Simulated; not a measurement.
# Sm2C3: from a guess to a relaxed structure, part 4 of 4

Aim: relax a trial structure of Sm2C3 and see where it ends.

DFT PBE, scalar-relativistic, plane waves, PAW; 4f electrons in the core of a trivalent norm-conserving potential. Earlier steps stand in the parts before.

### Step 7. Outcome

What follows sums up all 4 parts. Changes of volume or cell count from the first structure of part 1.

```
                              quantity                                                                      value
symmetry at the end (tolerance 0.05 Å)                                               space group P4/mmm (No. 123)
                     conventional cell  a = 3.414 Å, b = 3.414 Å, c = 8.190 Å, α = 90.00°, β = 90.00°, γ = 90.00°
                                volume                                                              19.09 Å³/atom
              energy over the elements                                                              +0.09 eV/atom
                       gap on the mesh                                                               none (metal)
```

The space group P4/mmm (No. 123) is kept, and the volume per atom shrinks by 15.6 % from the first guess. The formation energy is positive, so the separate elements lie lower. No finished test with a distortion of lower symmetry is shown, so the end may be a saddle point. The runs treat Sm without spin-orbit coupling. The lanthanide's 4f electrons sit in the core of its potential, so it is trivalent by construction and shows no f bands or moments.

Time and hardware: 5 of the runs behind this (inputs of 5 atoms) needed 9 s to 9.4 min of wall time each (median 79 s), on one thread of Intel Xeon at 2.5 GHz (Skylake/Cascade Lake). Of these: PBE single point, 9 s; PBE cell relaxation (3 runs), 79 s to 9.4 min each. The times give a sense of scale, and aren't a controlled comparison. The hosts were shared with other jobs. The program was a development build.
